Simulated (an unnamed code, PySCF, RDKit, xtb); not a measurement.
**CH2GaOS+: a search for the lowest isomer**

Given the formula CH2GaOS+ (charge +1) and nothing else, which arrangement of the atoms is the most stable in the gas at 400 K, and what are its properties?

Plan: many cheap relaxations first (GFN2-xTB), then density-functional screening, relaxation at PBE0-D3(BJ)/def2-SVP, vibrations and a final energy. The numbers are computed, not measured.

7 further runs of the same task are left out: 7 set aside as unsound or not needed.

## Step 1: Candidates

All bonding patterns within simple valence rules are listed by program: one Lewis structure each, at most two rings and one unusual centre or charged pair. O–O, O–halogen and N–halogen bonds and N–N–N chains are not drawn. That gives 126 candidates, of which 1 could not be built in three dimensions.

c001 [GaH+][S@@]1=CO1; c004 S=[O+][CH2][Ga]; c034 [OH+]1[C]2=[SH][Ga]12; c037 [CH+]=[S@@]1[O][GaH]1; c046 O=C[SH+][Ga]; c047 O=[S@@]1[CH2][Ga+]1; c048 O=C=[SH][GaH+]; c062 O/[S+]=[CH]/[Ga]; c063 [CH]1=[S@@]2[OH+][Ga]12; c065 O=[C]([SH2+])[Ga] (triplet); c067 [Ga][C@@H]1[OH+]S1 (triplet); c093 [CH2+][Ga]1[O][S]1; c106 [SH][Ga]1[CH+][O]1; c108 C1=[SH][Ga+][O]1; c115 [SH+]=C[O][Ga]; c124 O/C=[S+]/[Ga] (triplet); c140 O[C](=S)[GaH+]; c150 [O+]1=[C]2[GaH2-][S@+]12; c166 [S+]#C[O][GaH2]; c167 [S+]1=[C]2[GaH2-][O+]12; c172 O=[S+][CH2][Ga]; c173 [GaH2][C]1=[S+]O1; c201 O1[C+]2[GaH][S@H]12; c202 [OH2+][C](=S)[Ga] (triplet); c218 C1[O][Ga+][S]1; c226 C=[S@@]1[O][Ga+]1; c227 [S-]/[O+]=[C+]\[GaH2]; c239 [S-]/[O+]=[C+]/[GaH2]; c248 O=[S+][CH2][Ga] (triplet); c256 [S-]/[O+]=[CH]\[GaH+]; c259 [CH]1=[S+][O][GaH]1; c269 [Ga][C@@H]1[OH+]S1; c276 [S-]/[O+]=[CH]/[GaH+]; c295 S=C[O][GaH+]; c296 O[C]1=[S+][GaH]1; c315 [GaH+][C]1=[SH]O1; c329 C#[S][Ga+][OH]; c331 [Ga][C@@H]1O[SH+]1; c337 [SH+]=C[O][Ga] (triplet); c343 C=[S+][O][Ga]; and 85 more.

Candidates are built by distance geometry, with a force field where one applies, in up to four conformers (letters a to d). 6 starts with atoms placed at random are added, to find patterns that the rules miss.

## Step 2: Search with GFN2-xTB

All 172 starts are relaxed the same way. One of them, c558a (enumerated, embedded by distance geometry), in full:

start.xyz

```xyz
6
c558a
C     -1.696932    -1.014133     0.939037
Ga    -2.688391    -0.410590    -0.745115
O      0.252492     0.862067     1.124363
S     -0.691520    -0.060591     1.063862
H     -1.694281    -1.765181     1.684453
H     -3.020641     0.453789    -1.993604
```

Run with:

```
$ xtb start.xyz --gfn 2 --opt --chrg 1
```

Output, cut to the lines that bear on the results:

```text
* xtb version 6.7.1
[...]
          :  # basis functions                  30          :
[...]
          :  # electrons                        20          :
[...]
          :  Hamiltonian                  GFN2-xTB          :
[...]
          :  net charge                          1          :
          :  unpaired electrons                  0          :
[...]
   *** convergence criteria satisfied after 16 iterations ***
[...]
   *** GEOMETRY OPTIMIZATION CONVERGED AFTER 26 ITERATIONS ***
[...]
   *** convergence criteria satisfied after 3 iterations ***
[...]
         ::                     SUMMARY                     ::
         :::::::::::::::::::::::::::::::::::::::::::::::::::::
         :: total energy             -11.166440357367 Eh    ::
         :: gradient norm              0.000626347883 Eh/a0 ::
         :: HOMO-LUMO gap              2.946782706419 eV    ::
         ::.................................................::
         :: SCC energy               -11.229851941885 Eh    ::
         :: -> isotropic ES            0.141724487073 Eh    ::
         :: -> anisotropic ES         -0.008909185186 Eh    ::
         :: -> anisotropic XC          0.002141960520 Eh    ::
         :: -> dispersion             -0.003487461009 Eh    ::
         :: repulsion energy           0.063411584519 Eh    ::
         :: add. restraining           0.000000000000 Eh    ::
         :: total charge               1.000000000000 e     ::
         :::::::::::::::::::::::::::::::::::::::::::::::::::::
[...]
        10        2.0000           -0.6177621             -16.8102 (HOMO)
        11                         -0.5094698             -13.8634 (LUMO)
[...]
          | TOTAL ENERGY              -11.166440357367 Eh   |
          | GRADIENT NORM               0.000626347883 Eh/α |
          | HOMO-LUMO GAP               2.946782706419 eV   |
           -------------------------------------------------
[...]
```

## Step 3: The minima found

172 of the 172 relaxations converged; 79 ended on a minimum already found. 93 distinct structures remain, the lowest 22 here:

| label | start | SMILES after | spin | energy (kcal/mol) | note |
| --- | --- | --- | --- | --- | --- |
| c046a | drawn | [SH+]=C[O][Ga] | singlet | 0.0 | bonds changed |
| c115a | drawn | [SH+]=C[O][Ga] | singlet | 1.1 |  |
| c826a | drawn | C=[S+][O][Ga] | singlet | 10.5 | bonds changed |
| c379a | drawn | [Ga].[H][H].[O][C][S] ‡ | singlet | 11.6 | fell apart |
| c392a | drawn | [Ga].[OH][CH][S] ‡ | singlet | 15.0 | loosely bound |
| c392b | drawn | [Ga].[OH][CH][S] ‡ | singlet | 22.0 | loosely bound |
| c382a | drawn | [Ga].[OH][CH][S] ‡ | singlet | 23.0 | loosely bound |
| c762a | drawn | [Ga][O+]1CS1 | singlet | 27.9 | bonds changed |
| c296a | drawn | [Ga].[OH][C][SH] ‡ | singlet | 39.8 | loosely bound |
| c647a | drawn | [Ga].[OH][C][SH] ‡ | singlet | 43.1 | loosely bound |
| c667a | drawn | [C][O][Ga].[SH2] ‡ | singlet | 45.3 | loosely bound |
| c554a | drawn | [CH2+]O[S][Ga] | singlet | 46.2 | bonds changed |
| c986a | drawn | [C][S].[OH2][Ga] ‡ | singlet | 46.9 | loosely bound |
| c266 | random and drawn | [CH][S].[OH][Ga] ‡ | singlet | 47.2 | loosely bound |
| c854b | drawn | C1=[S+][GaH][O]1 | singlet | 48.2 | bonds changed |
| c034a | drawn | [Ga].[OH][C][SH] ‡ | singlet | 48.7 | loosely bound |
| c584a | drawn | [Ga].[OH][C][SH] ‡ | singlet | 51.5 | loosely bound |
| c702a | drawn | [CH][S][OH].[Ga] ‡ | singlet | 51.7 | fell apart |
| c254 | random | [C][O].[Ga].[SH2] ‡ | singlet | 52.1 | fell apart |
| c960b | drawn | [S][CH2][O][Ga] ‡ | triplet | 53.6 | bonds changed |
| c166a | drawn | [S][C][O][GaH2] ‡ | singlet | 54.1 |  |
| c500a | drawn | [CH2+]O[S][Ga] | singlet | 54.8 | bonds changed |

‡ marks the bonded skeleton alone, with all bonds drawn single: no Lewis structure was assigned that passes a check against the bond lengths.

GFN2-xTB has no spin polarisation, so it can't rank spin states and is rough for open shells.

## Step 4: Single points on the low minima

A choice of the minima (the low ones first, few conformers of a pattern, up to a cap) and the lowest that fell apart get a single point at r2SCAN-D4/def2-SVP on the tight-binding geometry, and one at HF/STO-3G for comparison. The lowest singlets are also tried as triplets at the same geometry (label ending in t). The first, c046a:

input.yaml

```yaml
basis:
  gaussian:
    orbitals: def2-SVP
crystal:
  periodic: [false, false, false]
  atoms:
    - {symbol: C, position_ang: [-1.073520, -0.664544, 0.062377]}
    - {symbol: Ga, position_ang: [-1.688202, 2.299274, 1.456192]}
    - {symbol: O, position_ang: [-1.329314, 0.434843, 0.590117]}
    - {symbol: S, position_ang: [-2.152592, -1.949788, -0.109165]}
    - {symbol: H, position_ang: [-0.078271, -0.874874, -0.339941]}
    - {symbol: H, position_ang: [-3.216755, -1.360047, 0.468892]}
total_charge: 1
hamiltonian:
  xc: {name: r2SCAN}
  dispersion: d4
scf:
  lower_state_search: "off"
output: {orbitals: {seedname: orbitals}}
```

Run with:

```
$ dft run input.yaml --threads 2 --pin off --max-ram 4350MiB --events-out events.jsonl --progress --plain --runs-dir runs
```

Output, cut to the lines that bear on the results:

```text
Warning: RAYON_NUM_THREADS=2 ignored (pool sized by the plan → 2); use --threads N
Functional definition: r2SCAN
  name "r2SCAN"
[...]
977 factors; their error is unknown
[...]
mean field -66308.52823817 eV, -2436.7934672182 hartree, gradient 8.4e-6 eV, S^2 0.000000; 0 other end points of the search recorded, 0 dependent functions left out
reference -66308.52824903 eV, -2436.7934676170 hartree; 31, 31 occupied and 57, 57 virtual orbitals, 977 factors
Total energy: -66308.55933887 eV, -2436.7946101479 hartree
Checks for a lower state left out: stability, starts, cluster_reference, orbital_swaps, neighbouring_geometries, increment
```

Wall time 0.92 s (2 threads of Intel Xeon Platinum 8488C (Sapphire Rapids), shared host).

Relative energies in kcal/mol, each column from its lowest structure that stays in one piece:

| label | SMILES | spin | GFN2-xTB | HF/STO-3G | r2SCAN-D4/def2-SVP |
| --- | --- | --- | --- | --- | --- |
| c115a | [SH+]=C[O][Ga] | singlet | 1.1 | 67.6 | 0.0 |
| c046a | [SH+]=C[O][Ga] | singlet | 0.0 | 67.5 | 0.2 |
| c382a | [Ga].[OH][CH][S] ‡ | singlet | 23.0 | 80.9 | 6.4 |
| c392a | [Ga].[OH][CH][S] ‡ | singlet | 15.0 | 77.5 | 7.1 |
| c392b | [Ga].[OH][CH][S] ‡ | singlet | 22.0 | 90.6 | 20.3 |
| c379a | [Ga].[H][H].[O][C][S] ‡ | singlet | 11.6 | 113.6 | 21.2 |
| c826a | C=[S+][O][Ga] | singlet | 10.5 | 130.5 | 29.2 |
| c762a | [Ga][O+]1CS1 | singlet | 27.9 | 92.2 | 52.3 |
| c960b | [S][CH2][O][Ga] ‡ | triplet | 53.6 | 0.0 | 61.5 |
| c382at | [Ga].[OH][CH][S] ‡ | triplet | – | – | 82.8 |
| c115at | [SH+]=C[O][Ga] | triplet | – | – | 97.2 |

‡ marks the bonded skeleton alone, with all bonds drawn single: no Lewis structure was assigned that passes a check against the bond lengths.

## Step 5: Patterns that tight binding lost

Some ordinary bonding patterns rearranged or fell apart under GFN2-xTB. Their starts are relaxed at r2SCAN-D4/def2-SVP instead (label ending in r). The first, c296ar:

input.yaml

```yaml
crystal:
  periodic: [false, false, false]
  atoms:
    - symbol: C
      position_ang: [-1.373351, -0.595719, 0.704444]
    - symbol: Ga
      position_ang: [-2.736563, -0.148386, -0.445231]
    - symbol: O
      position_ang: [-0.233285, -1.319972, 0.609736]
    - symbol: S
      position_ang: [-2.293130, 0.168200, 1.477984]
    - symbol: H
      position_ang: [0.411830, -0.911040, 1.294492]
    - symbol: H
      position_ang: [-3.339305, 0.869642, -1.585139]
basis:
  gaussian:
    orbitals: def2-SVP
total_charge: 1
hamiltonian:
  xc: r2scan
  dispersion: d4
scf:
  lower_state_search: off
relax:
  f_tol: 0.01
output: {orbitals: {seedname: orbitals}}
```

Run with:

```
$ dft run input.yaml --threads 2 --pin off --max-ram 4350MiB --events-out events.jsonl --progress --plain --runs-dir runs
```

Output, cut to the lines that bear on the results:

```text
Warning: RAYON_NUM_THREADS=2 ignored (pool sized by the plan → 2); use --threads N
[...]
Functional definition: r2SCAN
  name "r2SCAN"
[...]
977 factors; their error is unknown
[...]
mean field -66303.32507656 eV, -2436.6022545557 hartree, gradient 2.7e-6 eV, S^2 0.000000; 0 other end points of the search recorded, 0 dependent functions left out
[...]
reference -66303.32508698 eV, -2436.6022549386 hartree; 31, 31 occupied and 57, 57 virtual orbitals, 977 factors
[...]
Atom 2 at    -0.119628    -1.149994     0.587432 Å, force    -0.004876    -0.002264    -0.005544 eV/Å
Atom 3 at    -2.201782     0.198885     1.700553 Å, force    -0.005061     0.001896     0.005516 eV/Å
Atom 4 at     0.228707    -1.239599     1.503274 Å, force     0.003767    -0.000220     0.006615 eV/Å
Atom 5 at    -3.647439     0.629440    -1.614533 Å, force    -0.000817     0.001387    -0.000117 eV/Å
Dipole moment:     0.130846    -0.083304    -0.059497 e Å
Checks for a lower state left out: stability, starts, cluster_reference, orbital_swaps, neighbouring_geometries, increment
```

Wall time 11 s (2 threads of Intel Xeon Platinum 8488C (Sapphire Rapids), shared host).

Energies at r2SCAN-D4/def2-SVP after that relaxation, from the lowest structure of the screen (which was not relaxed at this level):

| label | SMILES | spin | energy (kcal/mol) |
| --- | --- | --- | --- |
| c296ar | O[C]1=[S+][GaH]1 | singlet | 39.2 |

## Step 6: Relaxing the best candidates

4 candidates are relaxed at PBE0-D3(BJ)/def2-SVP (chosen among the lowest in one piece). The first, c115a:

input.yaml

```yaml
crystal:
  periodic: [false, false, false]
  atoms:
    - symbol: C
      position_ang: [-1.427790, 0.796950, -1.175648]
    - symbol: Ga
      position_ang: [-0.877293, 0.975430, 2.105775]
    - symbol: O
      position_ang: [-1.198472, 0.811761, 0.045152]
    - symbol: S
      position_ang: [-2.215525, 2.073956, -1.971769]
    - symbol: H
      position_ang: [-2.194906, 1.551467, -3.206569]
    - symbol: H
      position_ang: [-1.119969, -0.060144, -1.781667]
basis:
  gaussian:
    orbitals: def2-SVP
hamiltonian:
  xc: pbe0
  dispersion: d3bj
scf:
  lower_state_search: off
relax:
  f_tol: 0.003
total_charge: 1
```

Run with:

```
$ dft run input.yaml --threads 2 --pin off --max-ram 4350MiB --events-out events.jsonl --progress --plain --runs-dir runs
```

Output:

```text
Warning: RAYON_NUM_THREADS=2 ignored (pool sized by the plan → 2); use --threads N
The last accepted step is kept in runs//last_step.txt (removed where the run ends without a failure and the disk answers)
Functional definition: PBE0
  name "PBE0"
  parameter a = 0.25
  parameter kappa = 0.804
  parameter beta = 0.06672455060314922
  exchange = (1 - a)*pbe_x(kappa = kappa, mu = beta*pi^2/3) + a*exact_x
  correlation = pbe_c(beta = beta)
these checks for a lower state are left out or cut short: stability, starts, cluster_reference, orbital_swaps, neighbouring_geometries, increment
929 factors; integrals over basis functions are off by at most 2.1e-4 eV
mean field evaluation 1: about -66282.4117 eV, gradient 8.2e1 eV
mean field evaluation 2: about -66157.6792 eV, gradient 2.1e2 eV
mean field evaluation 4: about -66296.2729 eV, gradient 1.9e1 eV
mean field evaluation 8: about -66297.1109 eV, gradient 2.1e-1 eV
mean field evaluation 16: about -66297.1110 eV, gradient 2.9e-6 eV
mean field -66297.11099538 eV, -2436.3738912845 hartree, gradient 3.1e-6 eV, S^2 0.000000; 0 other end points of the search recorded, 0 dependent functions left out
the calculation of the forces begins
reference -66297.11102270 eV, -2436.3738922883 hartree; 31, 31 occupied and 57, 57 virtual orbitals, 929 factors
relax step   1: F+E_penalty+E_count = -66297.23154504 eV  Δ(F+E_penalty+E_count) = +0.000e0 eV  max|allowed force component| = 6.689e-1 eV/Å  Δτ_max = 0.0000 Å  (15 SCF iters, accepted)
these checks for a lower state are left out or cut short: stability, starts, cluster_reference, orbital_swaps, neighbouring_geometries, increment
929 factors; integrals over basis functions are off by at most 2.2e-4 eV
mean field -66297.12133454 eV, -2436.3742712415 hartree, gradient 2.5e-6 eV, S^2 0.000000; 0 other end points of the search recorded, 0 dependent functions left out
the calculation of the forces begins
reference -66297.12136191 eV, -2436.3742722474 hartree; 31, 31 occupied and 57, 57 virtual orbitals, 929 factors
relax step   2: F+E_penalty+E_count = -66297.24207064 eV  Δ(F+E_penalty+E_count) = -1.053e-2 eV  max|allowed force component| = 2.745e-1 eV/Å  Δτ_max = 0.0220 Å  (22 SCF iters, accepted)
these checks for a lower state are left out or cut short: stability, starts, cluster_reference, orbital_swaps, neighbouring_geometries, increment
929 factors; integrals over basis functions are off by at most 2.2e-4 eV
mean field evaluation 32: about -66297.1226 eV, gradient 2.5e-6 eV
mean field -66297.12259148 eV, -2436.3743174333 hartree, gradient 2.5e-6 eV, S^2 0.000000; 0 other end points of the search recorded, 0 dependent functions left out
the calculation of the forces begins
reference -66297.12261892 eV, -2436.3743184417 hartree; 31, 31 occupied and 57, 57 virtual orbitals, 929 factors
relax step   3: F+E_penalty+E_count = -66297.24316977 eV  Δ(F+E_penalty+E_count) = -1.099e-3 eV  max|allowed force component| = 1.043e-1 eV/Å  Δτ_max = 0.0061 Å  (22 SCF iters, accepted)
[... from here on, the SCF cycles and remarks between the steps are left out ...]
relax step   4: F+E_penalty+E_count = -66297.24121263 eV  Δ(F+E_penalty+E_count) = +1.957e-3 eV  max|allowed force component| = 2.057e-1 eV/Å  Δτ_max = 0.0180 Å  (21 SCF iters, rejected (line search))
relax step   5: F+E_penalty+E_count = -66297.24358813 eV  Δ(F+E_penalty+E_count) = -4.184e-4 eV  max|allowed force component| = 5.720e-2 eV/Å  Δτ_max = 0.0090 Å  (22 SCF iters, accepted)
relax step   6: F+E_penalty+E_count = -66297.24365747 eV  Δ(F+E_penalty+E_count) = -6.934e-5 eV  max|allowed force component| = 2.138e-2 eV/Å  Δτ_max = 0.0036 Å  (14 SCF iters, accepted)
relax step   7: F+E_penalty+E_count = -66297.24390552 eV  Δ(F+E_penalty+E_count) = -2.480e-4 eV  max|allowed force component| = 7.976e-3 eV/Å  Δτ_max = 0.0189 Å  (22 SCF iters, accepted)
relax step   8: F+E_penalty+E_count = -66297.24395424 eV  Δ(F+E_penalty+E_count) = -4.873e-5 eV  max|allowed force component| = 1.637e-1 eV/Å  Δτ_max = 0.1321 Å  (20 SCF iters, accepted)
relax step   9: F+E_penalty+E_count = -66297.24442766 eV  Δ(F+E_penalty+E_count) = -4.734e-4 eV  max|allowed force component| = 7.917e-2 eV/Å  Δτ_max = 0.0102 Å  (22 SCF iters, accepted)
relax step  10: F+E_penalty+E_count = -66297.24467723 eV  Δ(F+E_penalty+E_count) = -2.496e-4 eV  max|allowed force component| = 9.032e-2 eV/Å  Δτ_max = 0.0120 Å  (22 SCF iters, accepted)
relax step  11: F+E_penalty+E_count = -66297.24502319 eV  Δ(F+E_penalty+E_count) = -3.460e-4 eV  max|allowed force component| = 1.149e-2 eV/Å  Δτ_max = 0.0093 Å  (22 SCF iters, accepted)
relax step  12: F+E_penalty+E_count = -66297.24502757 eV  Δ(F+E_penalty+E_count) = -4.376e-6 eV  max|allowed force component| = 8.055e-3 eV/Å  Δτ_max = 0.0019 Å  (13 SCF iters, accepted)
these checks for a lower state are left out or cut short: stability, starts, cluster_reference, orbital_swaps, neighbouring_geometries, increment
929 factors; integrals over basis functions are off by at most 2.2e-4 eV
mean field evaluation 96: about -66297.1261 eV, gradient 7.1e-4 eV
mean field -66297.12611352 eV, -2436.3744468657 hartree, gradient 2.2e-6 eV, S^2 0.000000; 0 other end points of the search recorded, 0 dependent functions left out
the calculation of the forces begins
reference -66297.12614098 eV, -2436.3744478750 hartree; 31, 31 occupied and 57, 57 virtual orbitals, 929 factors
relax step  13: F+E_penalty+E_count = -66297.24503864 eV  Δ(F+E_penalty+E_count) = -1.108e-5 eV  max|allowed force component| = 2.177e-3 eV/Å  Δτ_max = 0.0088 Å  (14 SCF iters, accepted)
Total energy: -66297.24506611 eV, -2436.3788182928 hartree
Atom 0 at    -1.457624     0.866786    -1.153132 Å, force     0.001815    -0.002177     0.000236 eV/Å
Atom 1 at    -0.794317     0.804475     2.100992 Å, force     0.000013    -0.000029    -0.000097 eV/Å
Atom 2 at    -1.271854     0.969269     0.063078 Å, force    -0.000191    -0.000069     0.001400 eV/Å
Atom 3 at    -2.238884     2.090833    -2.052333 Å, force    -0.000402     0.000405    -0.001836 eV/Å
Atom 4 at    -2.153485     1.452134    -3.242508 Å, force    -0.000919     0.001016    -0.000515 eV/Å
Atom 5 at    -1.117790    -0.034076    -1.700823 Å, force    -0.000317     0.000854     0.000812 eV/Å
Dipole moment:     0.092941    -0.291691    -0.265248 e Å
Checks for a lower state left out: stability, starts, cluster_reference, orbital_swaps, neighbouring_geometries, increment
```

Wall time 16 s (2 threads of Intel Xeon Platinum 8488C (Sapphire Rapids), shared host).

Energy change by step (eV): 0.0000, -0.0105, -0.0116, -0.0097, -0.0120, -0.0121, -0.0124, -0.0124, -0.0129, -0.0131, -0.0135, -0.0135, -0.0135.

After the run. Bond lengths: C1–O3 1.235 Å, Ga2–O3 2.100 Å, C1–S4 1.708 Å, S4–H5 1.353 Å, C1–H6 1.108 Å. Angles: C1–O3–Ga2 169.7°, O3–C1–S4 121.9°, O3–C1–H6 120.6°, S4–C1–H6 117.6°, C1–S4–H5 95.5°.

## Step 7: After refinement

| label | spin | r2SCAN-D4/def2-SVP (kcal/mol) | PBE0-D3(BJ)/def2-SVP, relaxed (kcal/mol) | time | note |
| --- | --- | --- | --- | --- | --- |
| c046a | singlet | 0.2 | 0.0 | 19 s |  |
| c115a | singlet | 0.0 | 0.6 | 16 s |  |
| c392a | singlet | 7.1 | 4.7 | 13 s | rearranged to [OH][CH][S][Ga] ‡ |
| c382a | singlet | 6.4 | 5.7 | 8.7 s | rearranged to O/C=[S+]/[Ga] |

‡ marks the bonded skeleton alone, with all bonds drawn single: no Lewis structure was assigned that passes a check against the bond lengths.

c046a: Bond lengths: C1–O3 1.238 Å, Ga2–O3 2.113 Å, C1–S4 1.702 Å, C1–H5 1.108 Å, S4–H6 1.356 Å. Angles: C1–O3–Ga2 150.7°, O3–C1–S4 125.9°, O3–C1–H5 121.3°, S4–C1–H5 112.8°, C1–S4–H6 95.7°.

c115a: Bond lengths: C1–O3 1.235 Å, Ga2–O3 2.100 Å, C1–S4 1.708 Å, S4–H5 1.353 Å, C1–H6 1.108 Å. Angles: C1–O3–Ga2 169.7°, O3–C1–S4 121.9°, O3–C1–H6 120.6°, S4–C1–H6 117.6°, C1–S4–H5 95.5°.

c392a: Bond lengths: C1–O3 1.306 Å, C1–S4 1.637 Å, Ga2–S4 2.713 Å, C1–H5 1.102 Å, O3–H6 0.973 Å. Angles: O3–C1–S4 122.8°, C1–S4–Ga2 96.1°, C1–O3–H6 113.1°, O3–C1–H5 117.2°, S4–C1–H5 120.0°.

c382a: Bond lengths: C1–O3 1.286 Å, C1–S4 1.655 Å, Ga2–S4 2.681 Å, O3–H5 0.977 Å, C1–H6 1.101 Å. Angles: O3–C1–S4 125.1°, C1–S4–Ga2 104.3°, C1–O3–H5 112.5°, O3–C1–H6 111.1°, S4–C1–H6 123.8°.

## Step 8: Are they minima? Harmonic frequencies

The lowest few in one piece go on as finalists. Harmonic vibrations at PBE0-D3(BJ)/def2-SVP test each finalist and give the zero-point energy and the thermal terms. The first, c046a:

input.yaml

```yaml
crystal:
  periodic: [false, false, false]
  atoms:
    - {symbol: C, position_ang: [-1.180893, -0.612328, 0.118713]}
    - {symbol: Ga, position_ang: [-1.318652, 2.382763, 1.371921]}
    - {symbol: O, position_ang: [-1.607684, 0.410869, 0.668951]}
    - {symbol: S, position_ang: [-2.070607, -2.033800, -0.169888]}
    - {symbol: H, position_ang: [-0.135740, -0.678687, -0.243492]}
    - {symbol: H, position_ang: [-3.225079, -1.583953, 0.382267]}
basis:
  gaussian:
    orbitals: def2-SVP
total_charge: 1
hamiltonian:
  xc: pbe0
  dispersion: d3bj
phonons: {}
scf:
  lower_state_search: "off"
```

Run with:

```
$ dft run input.yaml --threads 2 --pin off --max-ram 4350MiB --events-out events.jsonl --progress --plain --runs-dir runs
```

Output, cut to the lines that bear on the results:

```text
Warning: RAYON_NUM_THREADS=2 ignored (pool sized by the plan → 2); use --threads N
Functional definition: PBE0
  name "PBE0"
[...]
927 factors; integrals over basis functions are off by at most 3.1e-4 eV
[...]
mean field -66297.15200680 eV, -2436.3753984263 hartree, gradient 2.6e-6 eV, S^2 0.000000; 0 other end points of the search recorded, 0 dependent functions left out
[...]
Atom 4 at    -0.135740    -0.678687    -0.243492 Å, force    -0.000038     0.000121     0.000057 eV/Å
Atom 5 at    -3.225079    -1.583953     0.382267 Å, force     0.000179    -0.000039    -0.000039 eV/Å
Dipole moment:     0.075550     0.114840     0.022053 e Å
Vibrations: 71.58 73.64 189.97 490.44 537.64 815.67 980.49 999.65 1389.45 1670.25 2687.09 3093.82 cm⁻¹, zero-point energy 0.805878 eV
Checks for a lower state left out: stability, starts, cluster_reference, orbital_swaps, neighbouring_geometries, increment
```

Run time: 38 s. Hardware: 2 threads of Intel Xeon Platinum 8488C (Sapphire Rapids), shared host.

(Continued in part 2 of 2.)
